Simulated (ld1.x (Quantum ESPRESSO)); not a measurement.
# Pseudopotential generation for Tb: PAW, PBE

Task: generate the file, and judge it by its errors in other configurations, its logarithmic derivatives, its ghosts and its cutoff.

Method: ld1.x (Quantum ESPRESSO) 7.5, PBE, scalar-relativistic.

### Step 1. Starting point

The settings as typed:

- element: terbium (Tb, Z = 65)
- type: PAW
- frozen core: [Kr] 4d10
- valence charge: 19
- reference configuration: 4f9 5s2 5p6 5d0 6s2 6p0
- partial waves: 5s (bound): rcut 1.70, rcutus 2.20 bohr; 6s (bound): rcut 1.70, rcutus 2.20 bohr; 5p (bound): rcut 2.70, rcutus 2.85 bohr; 6p (bound, empty): rcut 2.70, rcutus 2.85 bohr; 5d (bound, empty): rcut 2.05, rcutus 2.70 bohr; 5d channel at 0.4 Ry: rcut 2.05, rcutus 2.70 bohr; 4f (bound): rcut 1.05, rcutus 1.45 bohr; 4f channel at 2.45 Ry: rcut 1.05, rcutus 1.45 bohr
- local potential: all-electron potential smoothed inside 2.60 bohr (lloc = -1)
- core correction: Bessel-smoothed model core, default radius (core density twice the valence density)
- augmentation charge: GAUSS, radius 0.85 bohr

The outer shells as boxes (Hund's rule for the drawing; the calculation is spin-unpolarised):

```
[Kr] core
4d [↑↓][↑↓][↑↓][↑↓][↑↓]
4f [↑↓][↑↓][↑ ][↑ ][↑ ][↑ ][↑ ]
5s [↑↓]
5p [↑↓][↑↓][↑↓]
5d [  ][  ][  ][  ][  ]
6s [↑↓]
6p [  ][  ][  ]
```

An earlier all-electron run gives the scale for the radii.

All-electron outer shells of the reference configuration (PBE, scalar-relativistic, ld1.x):

| shell | level (eV) | outermost node (bohr) | outermost maximum (bohr) |
| --- | --- | --- | --- |
| 4p | -280.37 | 0.28 | 0.53 |
| 4d | -146.92 | 0.26 | 0.55 |
| 5s | -47.48 | 0.64 | 1.18 |
| 5p | -24.83 | 0.69 | 1.35 |
| 6s | -3.70 | 1.60 | 3.54 |
| 4f | -3.03 | – | 0.56 |
| 5d | -1.30 | 0.78 | 2.12 |
| 6p | -1.17 | 1.96 | 4.83 |

### Step 2. Generation

Contents of Tb.in:

```
 &input
   title='Tb', zed=65., rel=1, dft='PBE', iswitch=3,
   config='[Xe] 4f9 5d0 6s2 6p0',
   nld=4, rlderiv=3.10, eminld=-5.0, emaxld=5.0, deld=0.02
 /
 &inputp
   pseudotype=3, lpaw=.true., tm=.true., lloc=-1, rcloc=2.60,
   nlcc=.true., new_core_ps=.true.,
   which_augfun='GAUSS', rmatch_augfun=0.85,
   file_pseudopw='Tb.UPF', file_wfcaegen='ae.wfc', file_wfcncgen='nc.wfc', file_beta='beta', file_chi='chi', file_wfcusgen='us.wfc'
 /
8
5S  1  0   2.00   0.00  1.70  2.20  0.0
6S  2  0   2.00   0.00  1.70  2.20  0.0
5P  2  1   6.00   0.00  2.70  2.85  0.0
6P  3  1   0.00   0.00  2.70  2.85  0.0
5D  3  2   0.00   0.00  2.05  2.70  0.0
5D  3  2   0.00   0.40  2.05  2.70  0.0
4F  4  3   9.00   0.00  1.05  1.45  0.0
4F  4  3   0.00   2.45  1.05  1.45  0.0
 &test
   configts(1)='4f9 5s2 5p6 5d0 6s2 6p0'
 /
```

Started as:

```bash
ld1.x < Tb.in > Tb.out
```

The output, Tb.out (without the banner and most projector matrices):

```text
     Program LD1 v.7.5
     --------------------------- All-electron run ----------------------------

     Tb
     scalar relativistic calculation

     atomic number is 65.00
     dft =PBE   lsd =0 sic =0 latt =0  beta=0.20 tr2=1.0E-14
     Exchange-correlation= PBE
                           (   1   4   3   4   0   0   0)
     mesh =1263 r(mesh) =  99.54529 a.u. xmin = -7.00 dx = 0.01250
     1 Ry =  13.60569312 eV, c = 137.03599908

     n l     nl                  e(Ry)          e(Ha)          e(eV)
     1 0     1S 1( 2.00)     -3811.8057     -1905.9029    -51862.2592
     2 0     2S 1( 2.00)      -631.8709      -315.9354     -8597.0414
     2 1     2P 1( 6.00)      -561.4285      -280.7143     -7638.6239
     3 0     3S 1( 2.00)      -140.1452       -70.0726     -1906.7726
     3 1     3P 1( 6.00)      -118.4253       -59.2126     -1611.2582
     4 0     4S 1( 2.00)       -27.7556       -13.8778      -377.6348
     4 1     4P 1( 6.00)       -20.6065       -10.3033      -280.3658
     3 2     3D 1(10.00)       -90.1443       -45.0722     -1226.4764
     5 0     5S 1( 2.00)        -3.4900        -1.7450       -47.4834
     5 1     5P 1( 6.00)        -1.8249        -0.9125       -24.8292
     4 2     4D 1(10.00)       -10.7983        -5.3992      -146.9188
     4 3     4F 1( 9.00)        -0.2226        -0.1113        -3.0293
     5 2     5D 1( 0.00)        -0.0956        -0.0478        -1.3001
     6 0     6S 1( 2.00)        -0.2723        -0.1361        -3.7045
     6 1     6P 1( 0.00)        -0.0861        -0.0431        -1.1719

     final scf error:  9.3E-15 reached in  29 iterations

     Etot =  -23417.890058 Ry,  -11708.945029 Ha, -318616.625721 eV

     Ekin =   25206.987023 Ry,   12603.493512 Ha,  342958.529995 eV
     Encl =  -57232.422066 Ry,  -28616.211033 Ha, -778686.771319 eV
     Eh   =    9119.289929 Ry,    4559.644965 Ha,  124074.260275 eV
     Exc  =    -511.744945 Ry,    -255.872472 Ha,   -6962.644673 eV

     normalization and overlap integrals

     s(1S/1S) =  1.000000  <r> =   0.0215  <r2> =    0.0006  r(max) =   0.0136
     s(2S/2S) =  1.000000  <r> =   0.0915  <r2> =    0.0099  r(max) =   0.0772
     s(2P/2P) =  1.000000  <r> =   0.0809  <r2> =    0.0080  r(max) =   0.0632
     s(3S/3S) =  1.000000  <r> =   0.2393  <r2> =    0.0655  r(max) =   0.2205
     s(3P/3P) =  1.000000  <r> =   0.2381  <r2> =    0.0657  r(max) =   0.2150
     s(4S/4S) =  1.000000  <r> =   0.5414  <r2> =    0.3309  r(max) =   0.5031
     s(4P/4P) =  1.000000  <r> =   0.5736  <r2> =    0.3743  r(max) =   0.5289
     s(3D/3D) =  1.000000  <r> =   0.2165  <r2> =    0.0551  r(max) =   0.1761
     s(5S/5S) =  1.000000  <r> =   1.3267  <r2> =    1.9829  r(max) =   1.1772
     s(5P/5P) =  1.000000  <r> =   1.5733  <r2> =    2.8232  r(max) =   1.3507
     s(4D/4D) =  1.000000  <r> =   0.6238  <r2> =    0.4517  r(max) =   0.5491
     s(4F/4F) =  1.000000  <r> =   0.9101  <r2> =    1.1651  r(max) =   0.5561
     s(5D/5D) =  1.000000  <r> =   3.4626  <r2> =   15.4701  r(max) =   2.1183
     s(6S/6S) =  1.000000  <r> =   4.1636  <r2> =   19.7612  r(max) =   3.5364
     s(6P/6P) =  1.000000  <r> =   5.9742  <r2> =   41.2636  r(max) =   4.8337

     ------------------------ End of All-electron run ------------------------

     --------------------- Generating PAW atomic setup --------------------

      Generating local potential from pseudized AE potential:
      Matching radius rcloc =   2.6000

      Local pseudo, rcloc= 2.587 Estimated cut-off energy=     3.73 Ry

      Computing core charge for nlcc:

       r > 0.79 : true rho core
      Core charge pseudized with two Bessel functions
      Integrated core pseudo-charge :  26.69
      Wfc-us  5S rcutus= 2.227  Estimated cut-off energy=    11.23 Ry
      Wfc-us  6S rcutus= 2.227  Estimated cut-off energy=    22.72 Ry
      Wfc-us  5P rcutus= 2.859  Estimated cut-off energy=    10.66 Ry
      Wfc-us  6P rcutus= 2.859  Estimated cut-off energy=    19.99 Ry
      Wfc-us  5D rcutus= 2.720  Estimated cut-off energy=    15.21 Ry
      Wfc-us  5D rcutus= 2.720  Estimated cut-off energy=    17.12 Ry
      Wfc-us  4F rcutus= 1.456  Estimated cut-off energy=    75.02 Ry
      Wfc-us  4F rcutus= 1.456  Estimated cut-off energy=    63.39 Ry

     Required augmentation: GAUSS   radius:    0.850000
     Message from routine us2paw:
     GAUSS augmentation functions are ususally harder than BESSEL; use BESSEL instead unless you have discontinuity in local potential

     Estimated PAW energy = -728.466352 Ryd

     The PAW screened D coefficients
     0.95144     1.00306     0.00000     0.00000     0.00000     0.00000
     0.00000     0.00000
     1.00306     0.36660     0.00000     0.00000     0.00000     0.00000
     0.00000     0.00000
     0.00000     0.00000    -1.14944     0.16534     0.00000     0.00000
     0.00000     0.00000
     0.00000     0.00000     0.16534    -0.09046     0.00000     0.00000
     0.00000     0.00000
     0.00000     0.00000     0.00000     0.00000    -0.11832    -0.09661
     0.00000     0.00000
     0.00000     0.00000     0.00000     0.00000    -0.09661    -0.07480
     0.00000     0.00000
     0.00000     0.00000     0.00000     0.00000     0.00000     0.00000
    -3.40685    -0.09979
     0.00000     0.00000     0.00000     0.00000     0.00000     0.00000
    -0.09979     0.33185

     The PAW descreened D coefficients (US)
    -4.39461    -3.55495     0.00000     0.00000     0.00000     0.00000
     0.00000     0.00000
    -3.55495    -2.18408     0.00000     0.00000     0.00000     0.00000
     0.00000     0.00000
     0.00000     0.00000     8.17923    -3.63644     0.00000     0.00000
     0.00000     0.00000
     0.00000     0.00000    -3.63644    -4.34977     0.00000     0.00000
     0.00000     0.00000
     0.00000     0.00000     0.00000     0.00000     0.79050     0.82313
     0.00000     0.00000
     0.00000     0.00000     0.00000     0.00000     0.82313     0.83533
     0.00000     0.00000
     0.00000     0.00000     0.00000     0.00000     0.00000     0.00000
     6.58534     5.87721
     0.00000     0.00000     0.00000     0.00000     0.00000     0.00000
     5.87721     3.77097

     ------------------- End of pseudopotential generation -------------------

     [... the all-electron block is printed once more ...]


     Computing logarithmic derivative in   3.10149
     Computing logarithmic derivative in   3.10149
     Computing the partial wave expansion
     R is outside the sphere for l=    0 j= 0.00
     R is outside the sphere for l=    0 j= 0.00
     R is outside the sphere for l=    1 j= 0.00
     R is outside the sphere for l=    1 j= 0.00
     R is outside the sphere for l=    2 j= 0.00
     R is outside the sphere for l=    2 j= 0.00
     R is outside the sphere for l=    3 j= 0.00
     R is outside the sphere for l=    3 j= 0.00

     ---------------------- Testing the pseudopotential ----------------------

     Tb
     scalar relativistic calculation

     atomic number is 65.00   valence charge is 19.00
     dft = SLA  PW   PBX  PBC   lsd =0 sic =0 latt =0  beta=0.20 tr2=1.0E-14
     mesh =1263 r(mesh) =  99.54529 xmin = -7.00 dx = 0.01250

     n l     nl             e AE (Ry)        e PS (Ry)    De AE-PS (Ry)
     4 3     4F   1( 9.00)       -0.22265       -0.22292        0.00027
     1 0     5S   1( 2.00)       -3.48997       -3.49018        0.00022
     2 1     5P   1( 6.00)       -1.82491       -1.82518        0.00027
     3 2     5D   1( 0.00)       -0.09556       -0.09565        0.00009
     2 0     6S   1( 2.00)       -0.27228       -0.27232        0.00004
     3 1     6P   1( 0.00)       -0.08613       -0.08613        0.00000

     eps = 5.7E-15  iter = 15

     Etot =  -23417.890058 Ry,  -11708.945029 Ha, -318616.625721 eV
     Etotps =  -728.466364 Ry,    -364.233182 Ha,   -9911.289797 eV

     Ekin =     492.778392 Ry,     246.389196 Ha,    6704.591574 eV
     Encl =    -953.928951 Ry,    -476.964476 Ha,  -12978.864575 eV
     Ehrt =     244.428921 Ry,     122.214461 Ha,    3325.624894 eV
     Ecxc =    -511.744725 Ry,    -255.872363 Ha,   -6962.641690 eV
     (Ecc =    -101.687881 Ry,     -50.843940 Ha,   -1383.534101 eV)

     ---------------------- End of pseudopotential test ----------------------
```

Wall time 2.2 s (1 thread of Neoverse-V1, shared host). (Generation and the later configuration tests together.)

Partial waves on a coarse radial grid (AE all-electron, PS pseudo):

| r (bohr) | 5d AE | 5d PS |
| --- | --- | --- |
| 0.143 | 0.1365 | 0.0008 |
| 0.285 | -0.0541 | 0.0065 |
| 0.428 | -0.2042 | 0.0212 |
| 0.570 | -0.1805 | 0.0476 |
| 0.713 | -0.0645 | 0.0869 |
| 0.855 | 0.0724 | 0.1377 |
| 0.998 | 0.1992 | 0.1981 |
| 1.140 | 0.3032 | 0.2633 |
| 1.283 | 0.3844 | 0.3294 |
| 1.425 | 0.4438 | 0.3908 |
| 1.568 | 0.4859 | 0.4443 |
| 1.710 | 0.5136 | 0.4863 |
| 1.853 | 0.5303 | 0.5161 |
| 1.995 | 0.5386 | 0.5335 |
| 2.138 | 0.5407 | 0.5405 |
| 2.280 | 0.5382 | 0.5395 |
| 2.423 | 0.5324 | 0.5333 |
| 2.565 | 0.5244 | 0.5246 |
| 2.708 | 0.5146 | 0.5146 |
| 2.850 | 0.5039 | 0.5039 |
| 2.992 | 0.4925 | 0.4925 |
| 3.135 | 0.4807 | 0.4807 |
| 3.278 | 0.4686 | 0.4686 |
| 3.420 | 0.4565 | 0.4565 |
| 3.563 | 0.4442 | 0.4442 |
| 3.705 | 0.4318 | 0.4318 |

### Step 3. Testing the new file in other configurations

Contents of Tb.test.in:

```
 &input
   title='Tb', zed=65., rel=1, dft='PBE', iswitch=2,
   config='[Xe] 4f9 5d0 6s2 6p0'
 /
 &test
   file_pseudo='Tb.UPF', nconf=8,
   configts(1)='4f9 5s2 5p6 5d0 6s2 6p0',
   configts(2)='4f9 5s2 5p6 5d0 6s1 6p0',
   configts(3)='4f9 5s2 5p6 5d0 6s0 6p0',
   configts(4)='4f8 5s2 5p6 5d0 6s0 6p0',
   configts(5)='4f9 5s2 5p6 5d0.5 6s1.5 6p0',
   configts(6)='4f9 5s2 5p6 5d0 6s1.5 6p0',
   configts(7)='4f9 5s1 5p6 5d0 6s2 6p0',
   configts(8)='4f9 5s2 5p6 5d0 6s1 6p1'
 /
```

Started as:

```bash
ld1.x < Tb.test.in > Tb.test.out
```

Tb.test.out, the pseudopotential blocks:

```text
     ---------------------- Testing the pseudopotential ----------------------

     Tb
     scalar relativistic calculation

     atomic number is 65.00   valence charge is 19.00
     dft =SLA  PW   PBX  PBC   lsd =0 sic =0 latt =0  beta=0.20 tr2=1.0E-14
     mesh =1263 r(mesh) =  99.54529 xmin = -7.00 dx = 0.01250

     n l     nl             e AE (Ry)        e PS (Ry)    De AE-PS (Ry)
     4 3     4F   1( 9.00)       -0.22265       -0.22292        0.00027
     1 0     5S   1( 2.00)       -3.48997       -3.49018        0.00022
     2 1     5P   1( 6.00)       -1.82491       -1.82518        0.00027
     3 2     5D   1( 0.00)       -0.09556       -0.09565        0.00009
     2 0     6S   1( 2.00)       -0.27228       -0.27232        0.00004
     3 1     6P   1( 0.00)       -0.08613       -0.08613        0.00000

     eps = 6.2E-15  iter = 15

     Etot =  -23417.890058 Ry,  -11708.945029 Ha, -318616.625721 eV
     Etotps =  -728.466364 Ry,    -364.233182 Ha,   -9911.289797 eV

     Ekin =     492.778392 Ry,     246.389196 Ha,    6704.591574 eV
     Encl =    -953.928951 Ry,    -476.964476 Ha,  -12978.864574 eV
     Ehrt =     244.428921 Ry,     122.214461 Ha,    3325.624894 eV
     Ecxc =    -511.744725 Ry,    -255.872363 Ha,   -6962.641690 eV
     (Ecc =    -101.687881 Ry,     -50.843940 Ha,   -1383.534101 eV)

     ---------------------- End of pseudopotential test ----------------------

     ---------------------- Testing the pseudopotential ----------------------

     Tb
     [...]
     n l     nl             e AE (Ry)        e PS (Ry)    De AE-PS (Ry)
     4 3     4F   1( 9.00)       -0.68946       -0.69130        0.00185
     1 0     5S   1( 2.00)       -3.96157       -3.96112       -0.00045
     2 1     5P   1( 6.00)       -2.29533       -2.29824        0.00291
     3 2     5D   1( 0.00)       -0.51132       -0.51178        0.00045
     2 0     6S   1( 1.00)       -0.64230       -0.64166       -0.00064
     3 1     6P   1( 0.00)       -0.39677       -0.39494       -0.00182

     eps = 8.1E-16  iter = 22

     Etot =  -23417.437082 Ry,  -11708.718541 Ha, -318610.462666 eV
     Etotps =  -728.013428 Ry,    -364.006714 Ha,   -9905.127291 eV
     dEtot_ae =       0.452976 Ry
     dEtot_ps =       0.452936 Ry,   Delta E=       0.000040 Ry

     [...]
     ---------------------- End of pseudopotential test ----------------------

     ---------------------- Testing the pseudopotential ----------------------

     Tb
     [...]
     n l     nl             e AE (Ry)        e PS (Ry)    De AE-PS (Ry)
     4 3     4F   1( 9.00)       -1.23653       -1.24355        0.00702  !
     1 0     5S   1( 2.00)       -4.51437       -4.51543        0.00106
     2 1     5P   1( 6.00)       -2.84375       -2.85417        0.01042  !
     3 2     5D   1( 0.00)       -0.99868       -1.00086        0.00217
     2 0     6S   1( 0.00)       -1.05344       -1.05155       -0.00189
     3 1     6P   1( 0.00)       -0.73916       -0.73055       -0.00861  !

     eps = 7.8E-16  iter = 22

     Etot =  -23416.590081 Ry,  -11708.295041 Ha, -318598.938634 eV
     Etotps =  -727.167316 Ry,    -363.583658 Ha,   -9893.615346 eV
     dEtot_ae =       1.299977 Ry
     dEtot_ps =       1.299048 Ry,   Delta E=       0.000929 Ry

     [...]
     ---------------------- End of pseudopotential test ----------------------
```

5 tests gave no usable energy difference (4f8 5s2 5p6 5d0 6s0 6p0; 4f9 5s2 5p6 5d0.5 6s1.5 6p0; 4f9 5s2 5p6 5d0 6s1.5 6p0; 4f9 5s1 5p6 5d0 6s2 6p0; others); the test run stopped with "negative rho".

Excitation and ionisation energies from 4f9 5s2 5p6 5d0 6s2 6p0, with the error of the potential.

```tsv
valence configuration	charge	ΔE all-electron (eV)	error AE − PS (meV)
4f9 5s2 5p6 5d0 6s1 6p0	+1	6.163	+0.5
4f9 5s2 5p6 5d0 6s0 6p0	+2	17.687	+13
```

### Step 4. Logarithmic derivatives

Taken from the files of the generation run. The phase is arctan(r·u′/u) with u = r·R, unwrapped, with energies in Ry. A pole is an energy at which the radial function vanishes at the test radius. The pseudo phase is shifted by a multiple of π to meet the all-electron one at the reference energy. Levels narrower than the energy grid can be missing from the poles. Left out: s, p, where the overlap operator is not positive , so their phases aren't trusted. The last column is the largest difference on the grid between −1 and +1 Ry.

```tsv
channel	radius (bohr)	reference (Ry)	poles AE	poles PS	window around the reference with phases within 0.05 rad (Ry)	largest difference near zero (rad)
d	3.10	-0.10	0.58	0.58	below 2.3	0.001
f	3.10	-0.22	-0.20, 3.17	-0.20, 3.18	below 4.8	0.004
```

Phases (rad) along the scan:

| E (Ry) | f AE | f PS | d AE | d PS |
| --- | --- | --- | --- | --- |
| -5.00 | 1.435 | 1.435 | 1.425 | 1.425 |
| -4.48 | 1.428 | 1.428 | 1.417 | 1.417 |
| -3.96 | 1.421 | 1.421 | 1.406 | 1.407 |
| -3.44 | 1.411 | 1.411 | 1.394 | 1.394 |
| -2.92 | 1.400 | 1.400 | 1.377 | 1.378 |
| -2.40 | 1.387 | 1.387 | 1.355 | 1.356 |
| -1.88 | 1.369 | 1.369 | 1.323 | 1.324 |
| -1.36 | 1.344 | 1.344 | 1.270 | 1.270 |
| -0.84 | 1.306 | 1.306 | 1.151 | 1.151 |
| -0.32 | 1.140 | 1.140 | 0.584 | 0.583 |
| 0.20 | -1.911 | -1.910 | -1.315 | -1.315 |
| 0.72 | -2.095 | -2.092 | -1.620 | -1.620 |
| 1.24 | -2.684 | -2.676 | -1.757 | -1.756 |
| 1.76 | -4.048 | -4.045 | -1.923 | -1.918 |
| 2.28 | -4.495 | -4.495 | -2.369 | -2.322 |
| 2.80 | -4.647 | -4.647 | -3.792 | -3.650 |
| 3.32 | -4.735 | -4.733 | -4.379 | -4.324 |
| 3.84 | -4.809 | -4.804 | -4.547 | -4.513 |
| 4.36 | -4.903 | -4.888 | -4.627 | -4.599 |
| 4.88 | -5.096 | -5.032 | -4.678 | -4.652 |

### Step 5. Plane-wave convergence, by spherical Bessel functions

This step uses the generator's waves and projectors in a separate script. Basis: spherical Bessel functions vanishing at 20 bohr, q² up to the cutoff; potential fixed at the reference.

No cutoffs are read. The overlap operator is not positive in s, p (lowest eigenvalue -0.377), so the test is not defined there. The ghost test is not conclusive.

### Step 6. Outcome

| quantity | value |
| --- | --- |
| cutoffs | not determined |
| bound ghosts | not determined |
| largest test error (AE − PS) | +13 meV, for 4f9 5s2 5p6 5d0 6s0 6p0 (5 tests unsolved) |
| largest phase difference near zero energy, channels read | 0.004 rad |
| lowest eigenvalue of the overlap (Bessel basis) | -0.377 (s) |

The overlap operator is not positive definite in s, p, so a plane-wave run would break down once the basis is large enough. By total energies transferability is good where solved: the largest error is 13 meV on 17.7 eV, for 4f9 5s2 5p6 5d0 6s0 6p0. The test run broke off, so later configurations gave nothing; the verdict rests on few tests. No cutoffs are read. Ghosts could not be judged. Near zero energy the phases of the channels with partial waves that could be evaluated agree within 0.004 rad. All of this concerns the isolated atom, not yet a solid.
